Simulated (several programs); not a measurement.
**What each method gives for CGeClCl (chair-type functionalised monolayer)**

A free-standing chair-type functionalised monolayer of CGeClCl, relaxed with r2SCAN in the unnamed code, was computed with several methods. In-plane lattice: a = 3.371 Å, b = 3.371 Å, γ = 120.0°; thickness between the outer nuclei 4.53 Å. C has 1 Cl at 1.81 Å and 3 Ge at 2.03 Å; Ge has 3 C at 2.03 Å and 1 Cl at 2.13 Å; Cl has 1 C at 1.81 Å; Cl has 1 Ge at 2.13 Å. Note: simulated data, non-magnetic, for a generated structure that need not be the stable one.

```yaml
crystal:
  lattice:
    - [3.37072, 0.00000, 0.00000]
    - [-1.68536, 2.91913, 0.00000]
    - [0.00000, 0.00000, 32.75747]
  atoms:
    - { symbol: C, position: [0.33333, 0.66667, 0.31377] }
    - { symbol: Ge, position: [0.66667, 0.33333, 0.29563] }
    - { symbol: Cl, position: [0.33333, 0.66667, 0.36902] }
    - { symbol: Cl, position: [0.66667, 0.33333, 0.23073] }
```
The sheet repeats along a and b alone.

Gaps and times are for a single point on this cell. Times are rough, from shared hosts (Arm Neoverse N1; Arm Neoverse V2), and each method has its own mesh and cell size. PM6 (MOPAC), PM7 (MOPAC), GFN1-xTB (tblite), GFN2-xTB (tblite) treat a cluster of cells at its zone centre, which samples few k points: where these miss a band edge, the gap comes out too large for that reason alone. Gaps from k meshes are read at a limited set of points (mesh, symmetry points, PBE's band edges), so each method's own least gap may be somewhat smaller. xTB and the PM methods were fitted mostly to molecules, and can miss a solid's gap by electronvolts. Minimal bases can be far off for gaps. Times of the plane-wave rungs are withheld (a dash), since they come from other jobs, hosts and meshes; the meshes of hybrids and Hartree-Fock don't converge their gaps to the digits shown. GLLB-SC's gap includes the derivative discontinuity. d marks a direct gap, i an indirect one (no mark: not told apart), a dash a value that wasn't computed or didn't pass its checks.

| method | kind | gap (eV) | atoms computed | processor time |
| --- | --- | --- | --- | --- |
| GFN1-xTB (tblite) | tight binding | 2.75 | cluster | – |
| GFN2-xTB (tblite) | tight binding | 2.27 | cluster | – |
| light PBE (260 eV, its own mesh) | light plane-wave | 1.69 d | 4 | 7.5 s |
| PM6 (MOPAC) | semi-empirical | 7.31 | cluster | – |
| PM7 (MOPAC) | semi-empirical | 6.65 | cluster | – |
| PBE/single zeta (GPAW) | small basis | 1.24 d | 4 | – |
| LDA | semilocal | 1.62 d | 4 | – |
| PBE | semilocal | 1.74 d | 4 | – |
| GLLB-SC (GPAW) | model potential | 2.80 | 4 | – |
| r2SCAN | semilocal | 2.05 d | 4 | – |
| PBE+SOC | semilocal | 1.70 d | 4 | – |
| HSE06 | hybrid | 2.90 d | 4 | – |
| PBE0 | hybrid | 3.61 d | 4 | – |
| r2SCANh | hybrid | 2.73 d | 4 | – |
| r2SCAN0 | hybrid | 3.78 d | 4 | – |
| HSE06+SOC | hybrid | 2.85 d | 4 | – |

Against HSE06 (2.90 eV) the nearest gap at the points sampled is that of HSE06+SOC (-0.04 eV) and the farthest that of PM6 (MOPAC) (+4.41 eV). HSE06 is only a yardstick of convenience, and nearness to it can be luck.

Only the rows marked +SOC include spin-orbit coupling.
